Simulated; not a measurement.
# SrZrO2: a closer look at a trial structure

The task, for SrZrO2: see how the gap depends on the level of theory.

Computed with an electronic-structure code (DFT PBE, scalar-relativistic, plane waves, PAW, unless a step names another level, unless a step's input says otherwise).

**1. Starting point**

Symmetry: P4/mmm, No. 123, tetragonal system. The conventional cell has a = 4.226 Å, b = 4.226 Å, c = 3.645 Å, α = 90.00°, β = 90.00°, γ = 90.00°. Sr (site symmetry 4/mmm) is surrounded by 8 O at 2.79 Å. Zr (site symmetry 4/mmm) has 4 O at 2.11 Å in its first shell of neighbours. O (site symmetry mmm) has 2 Zr at 2.11 Å and 4 Sr at 2.79 Å in its first shell of neighbours.

Structure file:

```xyz
4
Lattice="4.2255 0.0000 0.0000 0.0000 4.2255 0.0000 0.0000 0.0000 3.6451" Properties=species:S:1:pos:R:3 pbc="T T T"
Sr    2.1128    2.1128    1.8225
Zr    0.0000    0.0000    0.0000
O     2.1128    0.0000    0.0000
O     0.0000    2.1128    0.0000
```

It is the end of an earlier relaxation with the same method, from a database cell with other species swapped in; it needn't be the stable form of this composition. At a tolerance of 0.05 Å it has space group P4/mmm (No. 123); it has 16.27 Å³/atom, an uncorrected energy of -2.66 eV/atom over the elements and, on its mesh, gap none (metal).

**2. The same geometry with r2SCAN**

The input, input.yaml:

```yaml
crystal:
  lattice:
    - [4.2255008894, 0.0, 0.0]
    - [0.0, 4.2255008894, 0.0]
    - [0.0, 0.0, 3.6450910294]
  atoms:
    - { symbol: Sr, position: [0.5, 0.5, 0.5] }
    - { symbol: Zr, position: [0.0, 0.0, 0.0] }
    - { symbol: O, position: [0.5, 0.0, 0.0] }
    - { symbol: O, position: [0.0, 0.5, 0.0] }
basis:
  ecutwfc: 500
kpoints:
  mp_grid: { grid: [12, 12, 14] }
  band_path:
    path:
      - [[0.0, 0.0, 0.0], [0.0, 0.5, 0.0], [0.5, 0.5, 0.0], [0.0, 0.0, 0.0], [0.0, 0.0, 0.5], [0.0, 0.5, 0.5], [0.5, 0.5, 0.5], [0.0, 0.0, 0.5]]
      - [[0.0, 0.5, 0.0], [0.0, 0.5, 0.5]]
      - [[0.5, 0.5, 0.0], [0.5, 0.5, 0.5]]
    npoints: 14
hamiltonian:
  xc: r2scan
scf:
  occupations: { method: gaussian, width: 0.1 }
  n_extra_bands: 10
output:
  forces: true
  stress: true
  eigenvalues: true
  populations: true
  dos: { projected: true, de: 0.02, nscf_kmesh: { grid: [15, 15, 17] } }
  bader: true
```

Launch:

```
> dft run input.yaml --threads 1 --pin off --max-ram 2560MiB --backend cpu --events-out ev --progress --plain --runs-dir out
```

The program printed, shortened:

```text
Warning: RAYON_NUM_THREADS=1 ignored (pool sized by the plan → 1); use --threads N
scf.n_extra_bands = 10 over 17 filled bands (N_el = 34.0): the run solves 27 bands
[...]
Pseudopotentials: kind: paw
Pseudopotential: Sr, paw, valence charge 10, recommended cutoff 500 eV (meta_gga), Sr.paw
Pseudopotential: Zr, paw, valence charge 12, recommended cutoff 500 eV (meta_gga), Zr.paw
Pseudopotential: O, paw, valence charge 6, recommended cutoff 500 eV (meta_gga), O.paw
Functional definition: r2SCAN
[...]
Crystal: 4 atoms, lattice volume = 65.083 Å³
Basis set: ecut = 500 eV, 1677 PW (Γ), exchange–correlation on 128×128×108 points (64 copies of the dense FFT grid, shifted against one another)
Bands: 27, of which v1, the nominal top of the filled ones, is band 17 counted from 1 (16 counted from 0)
Symmetry: 16 space group operations
Space group: P4/mmm (ITA 123), of the structure as read, at distance tolerance 4.0e-5 Å
k-points: 224 of 2016
[...]
SCF iter   1: F=—  HF=-8893.607286 eV  |F-HF|=—  |Δ(HF+E_count)|=         —  Δρ=1.09e-2  dr2=8.54e-2  dr2_τ=1.42e-1  ethr=1.77e-3  ⟨swp⟩=7.3  Hψ=35369  notcnv=0  defer=96
[...]
SCF iter   7: F=-8893.731673 eV  HF=-8893.731673 eV  |F-HF|=1.53e-8  |Δ(HF+E_count)|=   1.52e-7  Δρ=9.74e-6  dr2=9.26e-8  dr2_τ=5.19e-9  ethr=2.94e-10  ⟨swp⟩=9.7  Hψ=32843  notcnv=0
[...]
NSCF: frozen V_eff on 129 k-points
NSCF: frozen V_eff on 324 k-points
SCF converged after 7 iterations
Free energy (F): -8893.731673 eV
[...]
E sigma→0 (E₀):  -8893.730424 eV
Entropy (-TS):   -0.002498 eV (-0.624 meV/atom)
Fermi energy:    12.338490 eV
[...]
--- Forces (eV/Å), atoms counted from 1 ---
  atom   1  Sr     0.00000000     0.00000000     0.00000000
  atom   2  Zr    -0.00000000    -0.00000000     0.00000000
  atom   3  O     -0.00000000    -0.00000000     0.00000000
  atom   4  O      0.00000000     0.00000000     0.00000000
[...]
--- Stress (GPa, compression-positive) ---
       -2.243365       0.000000       0.000000
        0.000000      -2.243365       0.000000
        0.000000       0.000000      -1.166436
  P = ⅓ Tr σ = -1.8844 GPa (-18.844 kbar)
--- Band table (eV; the first three rows and the last of 224) ---
  k-point 0: bands = ["-39.2430", "-25.0307", "-16.7902", "-16.7902", "-16.3679", "-8.9330", "-8.7180", "-6.4256", "-6.4256", "-6.3546", "6.9232", "6.9232", "7.3827", "7.6324", "7.8924", "7.8924", "9.1937", "12.3413", "13.5232", "13.5232", "13.9234", "15.4217", "16.3461", "16.8189", [...]
--- Löwdin populations: 4 sites ---
  site symbol       q [e]
     0     Sr      8.2987
     1     Zr     11.4056
     2      O      6.9119
     3      O      6.9119
  spilling = 0.013881 (of n_electrons = 34.000000)
--- Bader charges: 4 sites ---
  site symbol  charge [e]  shift [e]
     0     Sr      1.4445     0.0000
     1     Zr      1.4699     0.0005
     2      O     -1.4572     0.0003
     3      O     -1.4572     0.0003
  estimated error of the sums over rays = 5.3e-4 e
```

It took 2.1 min on 1 thread of Arm Neoverse V1, shared host; peak memory 0.81 GiB.

Site by site:

```tsv
atom	Löwdin electrons	Bader charge (e)	Bader volume (Å³)
Sr1	8.30	+1.44	17.4
Zr2	11.41	+1.47	19.0
O3	6.91	-1.46	14.3
O4	6.91	-1.46	14.3
```

The Löwdin counts miss 0.47 of the 34 electrons, which the atomic orbitals do not span, so they are no charges.

bands.tsv at the labelled points (eV, zero at the Fermi level; the bands nearest the Fermi level):

| point | band 14 | band 15 | band 16 | band 17 | band 18 | band 19 | band 20 | band 21 |
| --- | --- | --- | --- | --- | --- | --- | --- | --- |
| Γ | -4.71 | -4.45 | -4.45 | -3.15 | 0.00 | 1.19 | 1.19 | 1.58 |
| X | -5.40 | -5.19 | -4.86 | -2.20 | 1.55 | 1.60 | 2.56 | 3.11 |
| M | -5.75 | -5.75 | -4.30 | -2.54 | 3.08 | 3.26 | 3.26 | 4.38 |
| Γ | -4.71 | -4.45 | -4.45 | -3.15 | 0.00 | 1.19 | 1.19 | 1.58 |
| Z | -5.72 | -4.43 | -4.43 | -0.04 | -0.04 | 0.75 | 1.78 | 3.30 |
| R | -5.40 | -5.17 | -4.71 | -0.83 | 1.78 | 2.40 | 2.65 | 3.16 |
| A | -6.03 | -6.03 | -4.13 | 0.02 | 2.18 | 2.18 | 3.68 | 3.68 |
| Z | -5.72 | -4.43 | -4.43 | -0.04 | -0.04 | 0.75 | 1.78 | 3.30 |
| X | -5.40 | -5.19 | -4.86 | -2.20 | 1.55 | 1.60 | 2.56 | 3.11 |
| R | -5.40 | -5.17 | -4.71 | -0.83 | 1.78 | 2.40 | 2.65 | 3.16 |
| M | -5.75 | -5.75 | -4.30 | -2.54 | 3.08 | 3.26 | 3.26 | 4.38 |
| A | -6.03 | -6.03 | -4.13 | 0.02 | 2.18 | 2.18 | 3.68 | 3.68 |

Counts of states by energy window (eV from the Fermi level), total and by projection:

```
from  to  total  Zr 4d  O 2p
  -7  -6   3.38   0.50  2.60
  -6  -5   5.05   0.39  4.38
  -5  -4   2.15   0.03  2.02
  -4  -3   0.01   0.00  0.00
  -3  -2   0.56   0.33  0.01
  -2  -1   0.49   0.27  0.01
  -1   0   0.93   0.58  0.02
   0   1   1.16   0.91  0.07
   1   2   2.54   1.75  0.29
   2   3   2.41   1.37  0.31
   3   4   2.26   0.64  0.13
   4   5   3.60   0.89  0.15
```

The solved bands begin to run out at 5.9 eV, so nothing above is shown.

Below -7 eV lie 21 or so more states.

**3. Level of theory: PBEsol**

input.yaml, as its differences from that of step 2:

```diff
@@ -11,3 +11,3 @@
 basis:
-  ecutwfc: 500
+  ecutwfc: 420
 kpoints:
@@ -21,3 +21,3 @@
 hamiltonian:
-  xc: r2scan
+  xc: pbesol
 scf:
@@ -32 +32,5 @@
   bader: true
+  write_density: true
+  write_potential: true
+  elf: true
+  volumetric_format: npy
```

Launch:

```
> dft run input.yaml --threads 1 --pin off --max-ram 2560MiB --backend cpu --events-out ev --progress --plain --runs-dir out
```

The program printed:

```text
Warning: RAYON_NUM_THREADS=1 ignored (pool sized by the plan → 1); use --threads N
scf.n_extra_bands = 10 over 17 filled bands (N_el = 34.0): the run solves 27 bands
Engine: dft, aarch64-unknown-linux-gnu
[... 1 set-up line as earlier in the session ...]
Pseudopotential: Sr, paw, valence charge 10, recommended cutoff 420 eV (normal), Sr.paw
Pseudopotential: Zr, paw, valence charge 12, recommended cutoff 420 eV (normal), Zr.paw
Pseudopotential: O, paw, valence charge 6, recommended cutoff 420 eV (normal), O.paw
Functional definition: PBEsol
  exchange = pbesol_x
  correlation = pbesol_c
Crystal: 4 atoms, lattice volume = 65.083 Å³
Basis set: ecut = 420 eV, 1241 PW (Γ), exchange–correlation on 60×60×50 points (8 copies of the dense FFT grid, shifted against one another)
Bands: 27, of which v1, the nominal top of the filled ones, is band 17 counted from 1 (16 counted from 0)
[... 2 set-up lines as earlier in the session ...]
k-points: 224 of 2016
Non-local potential: Sr, projectors of the file, l = 0: 3, l = 1: 2, l = 2: 2
Non-local potential: Zr, projectors of the file, l = 0: 3, l = 1: 2, l = 2: 2, l = 3: 2
Non-local potential: O, projectors of the file, l = 0: 2, l = 1: 2, l = 2: 1
PAW form: soft (Blöchl's): semilocal exchange-correlation on the pseudo side does not see the compensation charge
PAW frozen core: Sr, regenerated for the run's functional, and the local potential with it (the file was generated under x = pbe(κ = 0.804, μ = 0.2195149727645171), c = pbe(β = 0.06672455060314922))
PAW frozen core: Zr, regenerated for the run's functional, and the local potential with it (the file was generated under x = pbe(κ = 0.804, μ = 0.2195149727645171), c = pbe(β = 0.06672455060314922))
PAW frozen core: O, regenerated for the run's functional, and the local potential with it (the file was generated under x = pbe(κ = 0.804, μ = 0.2195149727645171), c = pbe(β = 0.06672455060314922))
PAW one-centre angular grid: Sr, 110 points (default); XC on 64 Gauss nodes
PAW one-centre angular grid: Zr, 590 points (default); XC on 64 Gauss nodes
PAW one-centre angular grid: O, 110 points (default); XC on 64 Gauss nodes
Initial density: superposition of atomic densities (neutral atoms: chi_scale 0, normalization atom), corrected by the library's trained network
Initial wavefunctions: pseudopotential atomic-orbital guess
Functional: x = pbesol(κ = 0.804, μ = 0.12345679012345678), c = pbesol(β = 0.046)
SCF iter   1: F=—  HF=-8748.419086 eV  |F-HF|=—  |Δ(HF+E_count)|=         —  Δρ=1.41e-2  dr2=1.15e-1  ethr=1.77e-3  ⟨swp⟩=7.4  Hψ=34028  notcnv=0  defer=57
preconditioner: auto → Kerker (q_TF=auto, 2.448 Å⁻¹)  [metal: Δε(μ)=0.023 eV  Ē_g=14.318 eV  σ=0.100 eV  W_gap=0.13  n_scr=18 (ndim 8)  ℏωp=22.5 eV  f_vac=0.000  D(μ)=0.73/eV (n_scr^D=0)]
SCF iter   2: F=—  HF=-8748.397580 eV  |F-HF|=—  |Δ(HF+E_count)|=   2.15e-2  Δρ=6.38e-3  dr2=2.98e-2  ethr=3.39e-4  ⟨swp⟩=1.5  Hψ=8152  notcnv=0  defer=175
SCF iter   3: F=—  HF=-8748.391446 eV  |F-HF|=—  |Δ(HF+E_count)|=   6.13e-3  Δρ=1.32e-3  dr2=7.28e-4  ethr=8.77e-5  ⟨swp⟩=2.0  Hψ=6700  notcnv=0  defer=175
SCF iter   4: F=—  HF=-8748.391356 eV  |F-HF|=—  |Δ(HF+E_count)|=   9.03e-5  Δρ=5.62e-4  dr2=2.56e-4  ethr=2.14e-6  ⟨swp⟩=2.0  Hψ=7971  notcnv=0  defer=175
SCF iter   5: F=—  HF=-8748.391313 eV  |F-HF|=—  |Δ(HF+E_count)|=   4.27e-5  Δρ=7.85e-5  dr2=4.31e-6  ethr=7.54e-7  ⟨swp⟩=2.0  Hψ=6662  notcnv=0  defer=175
SCF iter   6: F=—  HF=-8748.391305 eV  |F-HF|=—  |Δ(HF+E_count)|=   8.21e-6  Δρ=1.76e-5  dr2=1.93e-7  ethr=1.27e-8  ⟨swp⟩=2.4  Hψ=8799  notcnv=0  defer=175
SCF iter   7: F=-8748.391305 eV  HF=-8748.391305 eV  |F-HF|=2.64e-9  |Δ(HF+E_count)|=   4.27e-8  Δρ=3.13e-6  dr2=1.00e-8  ethr=2.94e-10  ⟨swp⟩=14.1  Hψ=43054  notcnv=0
SCF 1 converged in 7 iterations: F = -8748.391305 eV  dr2 = 1.00e-8
NSCF: frozen V_eff on 129 k-points
NSCF: frozen V_eff on 324 k-points
SCF converged after 7 iterations
Free energy (F): -8748.391305 eV
Harris-Foulkes:  -8748.391305 eV  (|F-HF|=2.64e-9)
Internal energy: -8748.387345 eV  (E = F + TS)
E sigma→0 (E₀):  -8748.389325 eV
Entropy (-TS):   -0.003959 eV (-0.990 meV/atom)
Fermi energy:    12.001036 eV
--- Per-component energies (eV) ---
  E_band       = -178.583370
  E_kinetic    = 928.824923
  E_local      = -1940.126615  (includes V_loc(G=0)·N_el)
  E_nonlocal   = 378.639625
  E_hartree    = 594.030650
  E_xc         = -479.479738
  E_vxc        = -541.070345  (∫ρ·V_xc dr)
  E_paw        = -5848.002783  (= ΣΔE_a)
  E_vpaw       = -192.917781  (= ΣTr[D̂ρ^β])
  E_aug_tail   = 0.004882  (compensation charges beyond the density's cutoff)
  E_ewald      = -2382.648934
  E_core_change = 0.370644  (= ΣΔE_core)
  E_smearing   = -0.003959  (= −TS)
  E_closure    = 0.000000  (closes the sum)
  Σ components = -8748.391305   (vs F -8748.391305, Δ=0.00e0)
--- Forces (eV/Å), atoms counted from 1 ---
  atom   1  Sr     0.00000000     0.00000000     0.00000000
  atom   2  Zr     0.00000000     0.00000000     0.00000000
  atom   3  O      0.00000000     0.00000000     0.00000000
  atom   4  O      0.00000000    -0.00000000     0.00000000
  max |Σ_I F_I| component: 1.58e-29 eV/Å
--- Stress (GPa, compression-positive) ---
       -5.025780       0.000000       0.000000
        0.000000      -5.025780       0.000000
        0.000000       0.000000      -3.437675
  P = ⅓ Tr σ = -4.4964 GPa (-44.964 kbar)
--- Band table (eV; the first three rows and the last of 224) ---
  k-point 0: bands = ["-37.5567", "-23.6688", "-15.8594", "-15.8594", "-15.4022", "-7.7209", "-7.4740", "-5.7023", "-5.7023", "-5.6296", "7.0900", "7.0900", "7.5212", "7.7789", "8.0695", "8.0695", "9.1702", "11.8453", "13.0599", "13.0599", "13.3320", "14.8412", "15.8307", "16.3787", "17.8661", "17.8661", "18.0652"]
  k-point 1: bands = ["-37.5563", "-23.6667", "-15.8586", "-15.8586", "-15.4093", "-7.7490", "-7.4703", "-5.6985", "-5.6985", "-5.6123", "7.0603", "7.0603", "7.3709", "7.7161", "8.0672", "8.0672", "9.3912", "11.8742", "12.9946", "12.9946", "13.4692", "14.9501", "15.8761", "16.3827", "17.8043", "17.8043", "17.9855"]
  k-point 2: bands = ["-37.5550", "-23.6608", "-15.8564", "-15.8564", "-15.4291", "-7.8258", "-7.4602", "-5.6877", "-5.6877", "-5.5655", "6.9769", "6.9769", "7.0524", "7.5484", "8.0630", "8.0630", "9.9277", "11.9584", "12.8181", "12.8181", "13.8712", "15.2498", "15.9954", "16.3948", "17.7280", "17.7280", "17.7629"]
  k-point 223: bands = ["-37.5417", "-23.6114", "-16.0969", "-16.0969", "-15.5324", "-6.5244", "-6.5244", "-6.1781", "-5.7912", "-5.7912", "5.0753", "5.1411", "5.6750", "6.4269", "6.4269", "8.3660", "12.1496", "14.1477", "14.1477", "15.4207", "15.4207", "15.8461", "15.9171", "17.3047", "17.7880", "19.9116", "20.8356"]
--- Löwdin populations: 4 sites ---
  site symbol       q [e]
     0     Sr      8.3194
     1     Zr     11.4989
     2      O      6.8497
     3      O      6.8497
  spilling = 0.014187 (of n_electrons = 34.000000)
--- Bader charges: 4 sites ---
  site symbol  charge [e]  shift [e]
     0     Sr      1.3836     0.0000
     1     Zr      1.4243     0.0004
     2      O     -1.4040     0.0002
     3      O     -1.4040     0.0002
  estimated error of the sums over rays = 6.1e-4 e
```

It took 71 s on 1 thread of Arm Neoverse V1, shared host; peak memory 0.63 GiB.

By site:

```tsv
atom	Löwdin electrons	Bader charge (e)	Bader volume (Å³)
Sr1	8.32	+1.38	17.7
Zr2	11.50	+1.42	18.9
O3	6.85	-1.40	14.3
O4	6.85	-1.40	14.3
```

The Löwdin counts miss 0.48 of the 34 electrons, which the atomic orbitals do not span, so they are no charges.

From bands.tsv, the levels nearest the Fermi level at the path's corners, in eV from the Fermi level:

| point | band 14 | band 15 | band 16 | band 17 | band 18 | band 19 | band 20 | band 21 |
| --- | --- | --- | --- | --- | --- | --- | --- | --- |
| Γ | -4.22 | -3.93 | -3.93 | -2.83 | -0.16 | 1.06 | 1.06 | 1.33 |
| X | -4.94 | -4.72 | -4.36 | -1.80 | 1.41 | 1.44 | 2.43 | 2.89 |
| M | -5.31 | -5.31 | -3.80 | -2.13 | 2.96 | 3.14 | 3.14 | 4.20 |
| Γ | -4.22 | -3.93 | -3.93 | -2.83 | -0.16 | 1.06 | 1.06 | 1.33 |
| Z | -5.27 | -3.92 | -3.92 | -0.07 | -0.07 | 0.58 | 1.85 | 3.38 |
| R | -4.93 | -4.67 | -4.20 | -0.85 | 1.74 | 2.52 | 2.53 | 3.11 |
| A | -5.57 | -5.57 | -3.63 | 0.15 | 2.15 | 2.15 | 3.42 | 3.42 |
| Z | -5.27 | -3.92 | -3.92 | -0.07 | -0.07 | 0.58 | 1.85 | 3.38 |
| X | -4.94 | -4.72 | -4.36 | -1.80 | 1.41 | 1.44 | 2.43 | 2.89 |
| R | -4.93 | -4.67 | -4.20 | -0.85 | 1.74 | 2.52 | 2.53 | 3.11 |
| M | -5.31 | -5.31 | -3.80 | -2.13 | 2.96 | 3.14 | 3.14 | 4.20 |
| A | -5.57 | -5.57 | -3.63 | 0.15 | 2.15 | 2.15 | 3.42 | 3.42 |

States per cell in windows of 1 eV, from dos.tsv and pdos.tsv (zero at the Fermi level):

| from | to | total | Zr 4d | O 2p |
| --- | --- | --- | --- | --- |
| -7 | -6 | 2.88 | 0.54 | 2.08 |
| -6 | -5 | 4.93 | 0.58 | 4.01 |
| -5 | -4 | 3.76 | 0.12 | 3.44 |
| -4 | -3 | 0.31 | 0.00 | 0.30 |
| -3 | -2 | 0.24 | 0.13 | 0.01 |
| -2 | -1 | 0.69 | 0.40 | 0.02 |
| -1 | 0 | 1.06 | 0.67 | 0.03 |
| 0 | 1 | 1.27 | 0.98 | 0.08 |
| 1 | 2 | 2.74 | 1.78 | 0.35 |
| 2 | 3 | 2.46 | 1.28 | 0.33 |
| 3 | 4 | 2.72 | 0.62 | 0.14 |
| 4 | 5 | 3.32 | 0.89 | 0.14 |

The solved bands begin to run out at 5.7 eV, so nothing above is shown.

Below -7 eV lie 20 or so more states.

Density in a lattice plane of the grid's cell (edges 4.23 and 4.23 Å, at 0.000 of the third edge), which holds Zr and O.

Values in e/Å³, 12 rows by 12 columns:
```
4.06 3.71 1.60 0.52 0.97 3.07 4.97 3.07 0.97 0.52 1.60 3.71
2.26 1.60 0.58 0.25 0.39 0.86 1.27 0.86 0.39 0.25 0.58 1.60
0.73 0.52 0.25 0.14 0.15 0.22 0.27 0.22 0.15 0.14 0.25 0.52
1.47 0.97 0.39 0.15 0.08 0.08 0.08 0.08 0.08 0.15 0.39 0.97
5.19 3.07 0.86 0.22 0.08 0.05 0.04 0.05 0.08 0.22 0.86 3.07
7.60 4.97 1.27 0.27 0.08 0.04 0.04 0.04 0.08 0.27 1.27 4.97
5.19 3.07 0.86 0.22 0.08 0.05 0.04 0.05 0.08 0.22 0.86 3.07
1.47 0.97 0.39 0.15 0.08 0.08 0.08 0.08 0.08 0.15 0.39 0.97
0.73 0.52 0.25 0.14 0.15 0.22 0.27 0.22 0.15 0.14 0.25 0.52
2.26 1.60 0.58 0.25 0.39 0.86 1.27 0.86 0.39 0.25 0.58 1.60
4.06 3.71 1.60 0.52 0.97 3.07 4.97 3.07 0.97 0.52 1.60 3.71
2.67 4.06 2.26 0.73 1.47 5.19 7.60 5.19 1.47 0.73 2.26 4.06
```
Columns run along the first of these edges and rows up along the second, over one cell in 12 and 12 even steps from the bottom left corner. Atoms in the plane (fractional): Zr at (0.00, 0.00), O at (0.50, 0.00), O at (0.00, 0.50).

ELF in the same plane.

Values, 12 rows by 12 columns:
```
0.56 0.77 0.65 0.21 0.69 0.80 0.66 0.80 0.69 0.21 0.65 0.77
0.73 0.65 0.29 0.11 0.51 0.78 0.80 0.78 0.51 0.11 0.29 0.65
0.27 0.21 0.11 0.07 0.20 0.46 0.56 0.46 0.20 0.07 0.11 0.21
0.73 0.69 0.51 0.20 0.07 0.10 0.14 0.10 0.07 0.20 0.51 0.69
0.69 0.80 0.78 0.46 0.10 0.03 0.02 0.03 0.10 0.46 0.78 0.80
0.22 0.66 0.80 0.56 0.14 0.02 0.00 0.02 0.14 0.56 0.80 0.66
0.69 0.80 0.78 0.46 0.10 0.03 0.02 0.03 0.10 0.46 0.78 0.80
0.73 0.69 0.51 0.20 0.07 0.10 0.14 0.10 0.07 0.20 0.51 0.69
0.27 0.21 0.11 0.07 0.20 0.46 0.56 0.46 0.20 0.07 0.11 0.21
0.73 0.65 0.29 0.11 0.51 0.78 0.80 0.78 0.51 0.11 0.29 0.65
0.56 0.77 0.65 0.21 0.69 0.80 0.66 0.80 0.69 0.21 0.65 0.77
0.00 0.56 0.73 0.27 0.73 0.69 0.22 0.69 0.73 0.27 0.73 0.56
```
Columns run along the first of these edges and rows up along the second, over one cell in 12 and 12 even steps from the bottom left corner. Atoms in the plane (fractional): Zr at (0.00, 0.00), O at (0.50, 0.00), O at (0.00, 0.50).

Both are smooth fields of the valence electrons: close to the nuclei they are not physical.

Maxima of ELF outside the ion cores: 0.84 in the shell around O, 0.6 Å from O; 0.71 between the atoms, 1.7 Å from Zr.

**4. A further run, with the input changed**

The input, input.yaml:

```yaml
crystal:
  lattice:
    - [4.2255008894, 0.0, 0.0]
    - [0.0, 4.2255008894, 0.0]
    - [0.0, 0.0, 3.6450910294]
  atoms:
    - { symbol: Sr, position: [0.5, 0.5, 0.5] }
    - { symbol: Zr, position: [0.0, 0.0, 0.0] }
    - { symbol: O, position: [0.5, 0.0, 0.0] }
    - { symbol: O, position: [0.0, 0.5, 0.0] }
basis:
  ecutwfc: 420
kpoints:
  mp_grid: { grid: [12, 12, 14], kspacing: 0.3 }
hamiltonian:
  xc: pbesol
scf:
  occupations: { method: gaussian, width: 0.1 }
  max_iter: 50
output:
  forces: true
  eigenvalues: true
  stress: true
```

Launch:

```
> dft run input.yaml --threads 1 --pin off --max-ram 2560MiB --backend cpu --events-out ev --progress --plain --runs-dir out
```

The program printed:

```text
Error: invalid value for `kpoints.mp_grid.kspacing`: mutually exclusive with `grid` — set one or the other
```

It took 0.21 s on 1 thread of Arm Neoverse V1, shared host; peak memory 0.083 GiB.

**5. Diagnosis**

The run ended at the input check. Its message: «invalid value for `kpoints.mp_grid.kspacing`: mutually exclusive with `grid` — set one or the other»

Look at the input: kpoints.mp_grid.kspacing is 0.3. The k-point mesh is ill-defined.

What to do: delete kpoints.mp_grid.kspacing.

**6. Comparison of the levels of theory**

```tsv
level	gap (eV)	pressure (GPa)	CPU time	against the first
PBE	0.00	0.0	75 s	× 1
r2SCAN	0.00	-1.9	2.1 min	× 1.7
PBEsol	0.00	-4.5	71 s	× 0.95
```

All at the geometry relaxed with the first.

**7. Summary of results**

| quantity | value |
| --- | --- |
| gap (r2SCAN) | none (metal) |
| states at the Fermi level (r2SCAN) | 0.30 per eV per cell |
| Bader charges (r2SCAN) | Sr +1.44, Zr +1.47, O -1.46 e |
| gap (PBEsol) | none (metal) |
| states at the Fermi level (PBEsol) | 0.53 per eV per cell |
| Bader charges (PBEsol) | Sr +1.38, Zr +1.42, O -1.40 e |

What this shows: All levels find a metal. At this fixed cell PBEsol gives -4.5 GPa, so it would relax to a smaller volume.
